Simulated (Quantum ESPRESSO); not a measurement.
## SiTe: zone-centre phonons under several settings

```
Si Te
1.0
     3.76795    0.00000    0.00000
     0.00000    3.76795    0.00000
     0.00000    0.00000    3.76795
Si Te
1 1
Direct
  0.00000 0.00000 0.00000
  0.50000 0.50000 0.50000
```

The cell was built by a generator and needn't be a form met in nature.

All runs used Quantum ESPRESSO 7.5; occupations fermi-dirac, width 0.05 eV.

```tsv
level	potentials	k mesh (s: shifted)	geometry	spin	cutoff (eV)	pressure (GPa)	lowest optical mode without the field (cm⁻¹)
optB86b-vdW	unnamed-code NC SR PBE	4 × 4 × 4s	given cell	no spin polarisation	1116	?	?
LDA	GBRV 1.5 LDA	6 × 6 × 6s	given cell, atoms relaxed	collinear spin, ferromagnetic start	612	-8.7	157i
```

Task: What stands in the row left open?

Result: Pressure -6.3 GPa; lowest optical mode without the field 161i cm⁻¹.

Values marked i are imaginary: the cell is unstable against those modes at that level, or the meshes are too thin.

Caveats: some runs use coarse meshes; the mesh is thin for the phonons of a metal; some modes are imaginary; the cell is more than 3 GPa from zero pressure, which shifts response properties; the potentials were made for another functional, which shifts forces and pressure (some runs).

For the row left open. Caveat: the k mesh is coarse (spacing up to 0.42 Å⁻¹), so the values aren't converged; the mesh is thin for the phonons of a metal; the potentials were made for another functional, which shifts forces and pressure; some modes are imaginary; the cell is more than 3 GPa from zero pressure, which shifts response properties.

The runs don't all hold the same shells in valence.

Wall-clock times: LDA phonon run, 13 min; optB86b-vdW phonon run, 36 min. They ran on one thread of Intel Xeon at 2.5 GHz (Skylake/Cascade Lake). The times give a sense of scale, and aren't a controlled comparison. The hosts were shared, so the times are rough.
